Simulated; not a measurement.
# FeB4: properties of a relaxed candidate

The task, for FeB4: compute bands, density of states and charges.

Method: DFT PBE, scalar-relativistic, plane waves, PAW.

1 further run of the same task is left out (set aside as unsound or not needed). Runs told in other sessions of the task aren't counted.

### 1 The starting structure

It takes space group P-3m1 (No. 164, trigonal). The conventional cell has a = 2.865 Å, b = 2.865 Å, c = 5.714 Å, α = 90.00°, β = 90.00°, γ = 120.00°. Around Fe (site symmetry -3m) lie 8 B at 2.02 to 2.12 Å. B (site symmetry 3m) is surrounded by 3 B at 1.79 Å and 3 Fe at 2.12 Å. B (site symmetry 3m) is surrounded by 4 B at 1.68 to 1.79 Å and 1 Fe at 2.02 Å.

Coordinates:

```cif
data_structure
_symmetry_space_group_name_H-M 'P-3m1'
_symmetry_Int_Tables_number 164
_cell_length_a 2.8646
_cell_length_b 2.8646
_cell_length_c 5.7137
_cell_angle_alpha 90.000
_cell_angle_beta 90.000
_cell_angle_gamma 120.000
_cell_volume 40.60
loop_
_atom_site_label
_atom_site_type_symbol
_atom_site_symmetry_multiplicity
_atom_site_Wyckoff_symbol
_atom_site_fract_x
_atom_site_fract_y
_atom_site_fract_z
_atom_site_occupancy
Fe1 Fe 1 a 0.00000 0.00000 0.00000 1
B1 B 2 d 0.33333 0.66667 0.23174 1
B2 B 2 c 0.00000 0.00000 0.35288 1
```

The cell was relaxed beforehand at this level, from a generated guess; it needn't be the stable form of this composition. At a tolerance of 0.05 Å it has space group P-3m1 (No. 164); it has 8.12 Å³/atom, an uncorrected energy of +0.28 eV/atom over the elements.

### 2 Static run: bands, density of states and charges

input.yaml

```yaml
crystal:
  lattice:
    - [2.864554013, 0.0, 0.0]
    - [-1.4322770065, 2.4807765457, 0.0]
    - [0.0, 0.0, 5.7136603318]
  atoms:
    - { symbol: Fe, position: [0.0, 0.0, 0.0], spin: 1.4 }
    - { symbol: B, position: [0.3333333333, 0.6666666667, 0.2317367612] }
    - { symbol: B, position: [0.6666666667, 0.3333333333, 0.7682632388] }
    - { symbol: B, position: [0.0, 0.0, 0.3528768881] }
    - { symbol: B, position: [0.0, 0.0, 0.6471231119] }
basis:
  ecutwfc: 420
kpoints:
  mp_grid: { grid: [18, 18, 8] }
  band_path:
    path:
      - [[0.0, 0.0, 0.0], [0.5, 0.0, 0.0], [0.33333333, 0.33333333, 0.0], [0.0, 0.0, 0.0], [0.0, 0.0, 0.5], [0.5, 0.0, 0.5], [0.33333333, 0.33333333, 0.5], [0.0, 0.0, 0.5]]
      - [[0.5, 0.0, 0.5], [0.5, 0.0, 0.0]]
      - [[0.33333333, 0.33333333, 0.5], [0.33333333, 0.33333333, 0.0]]
    npoints: 14
hamiltonian:
  xc: pbe
scf:
  occupations: { method: gaussian, width: 0.1 }
  n_extra_bands: 12
output:
  forces: true
  stress: true
  eigenvalues: true
  populations: true
  dos: { projected: true, de: 0.02, nscf_kmesh: { grid: [22, 22, 10] } }
  bader: true
  write_density: true
  write_potential: true
  elf: true
  volumetric_format: npy
magnetization:
  spin_polarized: true
checkpoint:
  read: start.run
  write: ck
  compress: false
  write_wavefunctions: false
  write_every: 100000
```

Run with:

```console
> dft run input.yaml --threads 1 --pin off --max-ram 2560MiB --backend cpu --events-out ev --progress --plain --runs-dir out
```

What it wrote:

```text
Warning: checkpoint.read: spin seed differs: saved df7a48c15e6b…, current 6e64b8c47270…; the loaded state replaces the seed-built initial guess (but the starting_ns of a DFT+U solve that opens without the state's occupation matrices), so the run may converge into the producing seed's basin, or, where the symmetry group that follows from this deck's starting moments and starting_ns does not hold the saved magnetisation, lose that magnetisation at its first build. Where atoms have moved since the state was saved, this difference can also decide whether moments are moved with them. A self-consistent run of this deck without the state starts from its starting moments and, under a DFT+U term, its starting_ns
Warning: RAYON_NUM_THREADS=1 ignored (pool sized by the plan → 1); use --threads N
scf.n_extra_bands = 12 over 14 filled bands (N_el = 28.0): the run solves 26 bands
Engine: dft, aarch64-unknown-linux-gnu
Pseudopotentials: kind: paw
Pseudopotential: Fe, paw, valence charge 16, recommended cutoff 420 eV (normal), Fe.paw
Pseudopotential: B, paw, valence charge 3, recommended cutoff 420 eV (normal), B.paw
Functional definition: PBE
  parameter kappa = 0.804
  parameter beta = 0.06672455060314922
  exchange = pbe_x(kappa = kappa, mu = beta*pi^2/3)
  correlation = pbe_c(beta = beta)
Crystal: 5 atoms, lattice volume = 40.603 Å³
Basis set: ecut = 420 eV, 799 PW (Γ), exchange–correlation on 40×40×80 points (8 copies of the dense FFT grid, shifted against one another)
Bands: 26, of which v1, the nominal top of the filled ones, is band 14 counted from 1 (13 counted from 0)
Symmetry: 12 space group operations
Space group: P-3m1 (ITA 164), of the structure as read, at distance tolerance 3.4e-5 Å
Magnetic group: BNS 164.85 (UNI 1315), of the structure as read, at distance tolerance 3.4e-5 Å
k-points: 266 of 2592
Non-local potential: Fe, projectors of the file, l = 0: 3, l = 1: 2, l = 2: 3, l = 3: 1
Non-local potential: B, projectors of the file, l = 0: 2, l = 1: 2, l = 2: 1
PAW form: soft (Blöchl's): semilocal exchange-correlation on the pseudo side does not see the compensation charge
PAW one-centre angular grid: Fe, 590 points (default); XC on 64 Gauss nodes
PAW one-centre angular grid: B, 110 points (default); XC on 64 Gauss nodes
Initial density: read from a saved state, or passed on in memory by an earlier SCF of this step, an earlier step, the calling program or the single point that the run made first
Stability of the state it starts from, as read at its close in the collinear treatment: not read negative (Ritz values of 1 − χ₀K, real part plus size of imaginary part, from 0.31 to 0.87, by its mixing steps under the symmetry group of the SCF that read it); its run was given moments
Starting moments: Σ|m| = 1.4 μB on 1 of 5 sites; this step starts from the density that it was given
Initial wavefunctions: pseudopotential atomic-orbital guess
Functional: x = pbe(κ = 0.804, μ = 0.2195149727645171), c = pbe(β = 0.06672455060314922)
iter 1 solved again at ethr=2.68e-8 eV; its pass at ethr=3.10e-3 eV (dr2=7.52e-6 eV) is discarded
SCF iter   1: F=—  HF=-5102.737415 eV  |F-HF|=—  |Δ(HF+E_count)|=         —  Δρ=4.07e-7 (↑2.59e-7 ↓4.07e-7)  dr2=1.60e-10  dr2_m=3.56e-12  M=1.331 μB ∫|m|=1.555 μB  β_m=0.30  ethr=2.68e-8  ⟨swp⟩=3.4  Hψ=94346  notcnv=0
eigensolver tolerance schedule: the retry pair's looser diagonalisation over-reported the residual by 47084.90 of it (diagonalisation noise at 0.69 of the residual, at the tolerance the schedule requests for it); recorded, not acted on — ethr = c·dr2/N_el stays at c = 1.0e-1
preconditioner: auto → Kerker (q_TF=auto, 2.564 Å⁻¹)  [metal: Δε(μ)=0.005 eV  Ē_g=12.977 eV  σ=0.100 eV  W_gap=0.03  n_scr=10 (ndim 8)  ℏωp=26.1 eV  f_vac=0.000  D(μ)=2.53/eV (n_scr^D=36)]
spin=Collinear: Kerker preconditioning applied to the charge; magnetization (m = ρ↑ − ρ↓) channel mixes plain (no charge-response kernel on spin).
SCF iter   2: F=-5102.737415 eV  HF=-5102.737415 eV  |F-HF|=4.84e-10  |Δ(HF+E_count)|=   2.23e-8  Δρ=6.20e-7 (↑4.62e-7 ↓6.20e-7)  dr2=4.98e-10  dr2_m=3.65e-12  M=1.331 μB ∫|m|=1.555 μB  ethr=1.00e-12  ⟨swp⟩=9.3  Hψ=68774  notcnv=0
SCF 1 converged in 2 iterations: F = -5102.737415 eV  dr2 = 4.98e-10
NSCF: frozen V_eff on 129 k-points
NSCF: frozen V_eff on 472 k-points
SCF converged after 2 iterations
Magnetization: 1.3314 μB (14.6657 up, 13.3343 down)
Absolute magnetization: 1.5565 μB (∫|ρ↑−ρ↓|, with the PAW one-centre terms)
Spin contamination: 0.0739 ħ² per cell (⟨S²⟩ above its minimum at these occupations)
Per-site moments (μB) at R_I (Å): [(1.275681563625339, 0.8316902044877239), (-0.013620667485342403, 0.739549316788828), (-0.01362066748534242, 0.7395493167888281), (0.003177860919142362, 0.6935044778920522), (0.0031778609191423237, 0.6935044778920522)]
Free energy (F): -5102.737415 eV
Harris-Foulkes:  -5102.737415 eV  (|F-HF|=4.84e-10)
Internal energy: -5102.724749 eV  (E = F + TS)
E sigma→0 (E₀):  -5102.731082 eV
Entropy (-TS):   -0.012666 eV (-2.533 meV/atom)
Fermi energy:    11.434018 eV
--- Per-component energies (eV) ---
  E_band       = -266.907228
  E_kinetic    = 544.521448
  E_local      = -3512.165697  (includes V_loc(G=0)·N_el)
  E_nonlocal   = 260.945444
  E_hartree    = 1524.088864
  E_xc         = -246.597455
  E_vxc        = -304.696938  (∫ρ·V_xc dr)
  E_paw        = -1677.159903  (= ΣΔE_a)
  E_vpaw       = -303.691676  (= ΣTr[D̂ρ^β])
  E_aug_tail   = 0.000772  (compensation charges beyond the density's cutoff)
  E_ewald      = -1996.358222
  E_smearing   = -0.012666  (= −TS)
  E_closure    = 0.000000  (closes the sum)
  Σ components = -5102.737415   (vs F -5102.737415, Δ=0.00e0)
--- Forces (eV/Å), atoms counted from 1 ---
  atom   1  Fe     0.00000000    -0.00000000     0.00000000
  atom   2  B      0.00000000     0.00000000    -0.00036594
  atom   3  B      0.00000000    -0.00000000     0.00036594
  atom   4  B      0.00000000    -0.00000000    -0.00195230
  atom   5  B     -0.00000000     0.00000000     0.00195230
  max |Σ_I F_I| component: 1.85e-17 eV/Å
--- Stress (GPa, compression-positive) ---
       -0.027658      -0.000000       0.000000
       -0.000000      -0.027658      -0.000000
        0.000000      -0.000000       0.014908
  P = ⅓ Tr σ = -0.0135 GPa (-0.135 kbar)
--- Band table (eV; the first three rows and the last of 532) ---
  k-point 0 ↑: bands = ["-76.7405", "-42.9503", "-42.6816", "-42.6816", "-1.9829", "0.8588", "3.2754", "7.1987", "8.5078", "8.5078", "9.2963", "9.2963", "12.8056", "12.9693", "12.9693", "14.7943", "15.5700", "15.5700", "19.2669", "19.2669", "20.9715", "20.9715", "22.0402", "23.7604", "26.4246", "27.3495"]
  k-point 1 ↑: bands = ["-76.7405", "-42.9503", "-42.6816", "-42.6816", "-1.9233", "0.5969", "3.6087", "7.1488", "8.5029", "8.5029", "9.2902", "9.2902", "12.3561", "13.0567", "13.0567", "15.1698", "15.4437", "15.4437", "19.3290", "19.3290", "20.9313", "20.9313", "22.1200", "23.7285", "26.4390", "27.3283"]
  k-point 2 ↑: bands = ["-76.7405", "-42.9503", "-42.6816", "-42.6816", "-1.7464", "0.0615", "4.3454", "6.9770", "8.4909", "8.4909", "9.2761", "9.2761", "11.5621", "13.3058", "13.3058", "15.1083", "15.1083", "15.7704", "19.4746", "19.4746", "20.8325", "20.8325", "22.3414", "23.6317", "26.4723", "27.2916"]
  k-point 265 ↓: bands = ["-75.1630", "-41.6084", "-41.1164", "-41.1164", "4.1787", "4.2936", "4.5138", "4.5138", "6.0866", "6.0866", "9.2299", "9.2299", "9.4259", "11.3799", "11.3799", "11.8746", "15.0216", "15.0216", "19.3335", "19.3335", "20.1435", "25.3899", "26.1047", "26.1474", "26.1474", "26.9211"]
--- Löwdin populations: 5 sites ---
  site symbol       q [e]    m [muB]
     0     Fe     15.2568     1.3529
     1      B      3.2158    -0.0298
     2      B      3.2158    -0.0298
     3      B      3.1029     0.0220
     4      B      3.1029     0.0220
  spilling = 0.003782 (of n_electrons = 28.000000)
--- Bader charges: 5 sites ---
  site symbol  charge [e]  shift [e]    m [muB]
     0     Fe      0.5110     0.0131     1.3583
     1      B     -0.2466     0.0054    -0.0257
     2      B     -0.2466     0.0054    -0.0257
     3      B     -0.0089     0.0011     0.0122
     4      B     -0.0089     0.0011     0.0122
  estimated error of the sums over rays = 6.2e-4 e
```

It took 93 s on 1 thread of Arm Neoverse V2, shared host; peak memory 0.63 GiB.

start.run is the saved state of the run that this one goes on from.

By site:

```
atom  moment in the atom's sphere (μB)  Löwdin electrons  Bader charge (e)  Bader volume (Å³)
 Fe1                              1.28             15.26             +0.51                9.2
  B2                             -0.01              3.22             -0.25                8.1
  B3                             -0.01              3.22             -0.25                8.1
  B4                              0.00              3.10             -0.01                7.6
  B5                              0.00              3.10             -0.01                7.6
```

From bands.tsv, the levels nearest the Fermi level at the path's corners, in eV from the Fermi level:

```tsv
point	band 13 up	band 13 dn	band 14 up	band 15 up	band 16 up	band 14 dn	band 15 dn	band 16 dn
Γ	1.37	1.34	1.53	1.53	3.36	1.56	1.56	3.83
M	-1.47	-1.44	-1.16	-1.07	0.03	-0.39	0.60	1.32
K	-3.08	-2.53	-0.36	-0.36	-0.22	0.70	0.70	0.82
Γ	1.37	1.34	1.53	1.53	3.36	1.56	1.56	3.83
A	-0.76	0.05	2.63	2.63	2.81	2.63	2.63	3.09
L	-1.07	-0.23	-0.55	-0.25	-0.22	-0.20	0.58	0.84
H	-1.99	-2.01	-1.34	-1.34	-0.78	-0.05	-0.05	0.44
A	-0.76	0.05	2.63	2.63	2.81	2.63	2.63	3.09
L	-1.07	-0.23	-0.55	-0.25	-0.22	-0.20	0.58	0.84
M	-1.47	-1.44	-1.16	-1.07	0.03	-0.39	0.60	1.32
H	-1.99	-2.01	-1.34	-1.34	-0.78	-0.05	-0.05	0.44
K	-3.08	-2.53	-0.36	-0.36	-0.22	0.70	0.70	0.82
```

Counts of states by energy window (eV from the Fermi level), total and by projection:

```
from  to  total  Fe 3d  B 2s  B 2p
  -8  -7   0.86   0.10  0.27  0.47
  -7  -6   1.32   0.18  0.36  0.75
  -6  -5   1.54   0.37  0.31  0.82
  -5  -4   2.28   0.92  0.20  1.10
  -4  -3   2.80   1.35  0.11  1.30
  -3  -2   3.10   1.67  0.09  1.30
  -2  -1   2.04   0.95  0.08  0.99
  -1   0   2.49   1.21  0.09  1.15
   0   1   2.44   1.27  0.08  1.05
   1   2   2.13   0.76  0.12  1.20
   2   3   1.13   0.33  0.05  0.73
   3   4   0.52   0.12  0.03  0.35
   4   5   1.01   0.22  0.15  0.60
   5   6   0.82   0.16  0.12  0.50
```

Below -8 eV lie 12 or so more states.

Density in a lattice plane of the grid's cell (edges 2.86 and 5.71 Å, at 0.000 of the third edge), which holds Fe and B.

Ten even steps from ' ' (0.11 e/Å³) to '@' (35.50 e/Å³):
```
++==..              ..==
....                  ..
                        
                        
                        
                        
                        
                        
                        
                        
                        
                        
                        
                        
                        
                        
                        
....                  ..
++==..              ..==
@@**::              ::**
```
Columns run along the first of these edges and rows up along the second, over one cell in 12 and 20 even steps from the bottom left corner. Atoms in the plane (fractional): Fe at (0.00, 0.00), B at (0.00, 0.35), B at (0.00, 0.65).

ELF in the same plane.

Values, 12 rows by 6 columns:
```
0.56 0.34 0.21 0.41 0.21 0.34
0.23 0.31 0.51 0.49 0.51 0.31
0.53 0.69 0.71 0.54 0.71 0.69
0.03 0.38 0.68 0.52 0.68 0.38
0.41 0.55 0.46 0.23 0.46 0.55
0.95 0.86 0.37 0.09 0.37 0.86
0.41 0.55 0.46 0.23 0.46 0.55
0.03 0.38 0.68 0.52 0.68 0.38
0.53 0.69 0.71 0.54 0.71 0.69
0.23 0.31 0.51 0.49 0.51 0.31
0.56 0.34 0.21 0.41 0.21 0.34
0.90 0.57 0.15 0.32 0.15 0.57
```
Columns run along the first of these edges and rows up along the second, over one cell in 6 and 12 even steps from the bottom left corner. Atoms in the plane (fractional): Fe at (0.00, 0.00), B at (0.00, 0.35), B at (0.00, 0.65).

Both are smooth fields of the valence electrons: close to the nuclei they are not physical.

Spin density (up less down) in a lattice plane of the grid's cell (edges 2.86 and 5.71 Å, at 0.000 of the third edge), which holds Fe and B.

Ten even steps from '0' (-0.02 e/Å³) to '9' (3.61 e/Å³):
```
531000000013
100000000000
000000000000
000000000000
000000000000
000000000000
000000000000
000000000000
000000000000
000000000000
000000000000
000000000000
000000000000
000000000000
000000000000
000000000000
000000000000
100000000000
531000000013
962000000026
```
Columns run along the first of these edges and rows up along the second, over one cell in 12 and 20 even steps from the bottom left corner. Atoms in the plane (fractional): Fe at (0.00, 0.00), B at (0.00, 0.35), B at (0.00, 0.65).

The highest ELF values outside the cores: 0.95 on the B–B line, 0.7 Å from B; 0.67 beside B, off the lines to its neighbours, 0.8 Å from B.

[end of part 1 of 2]
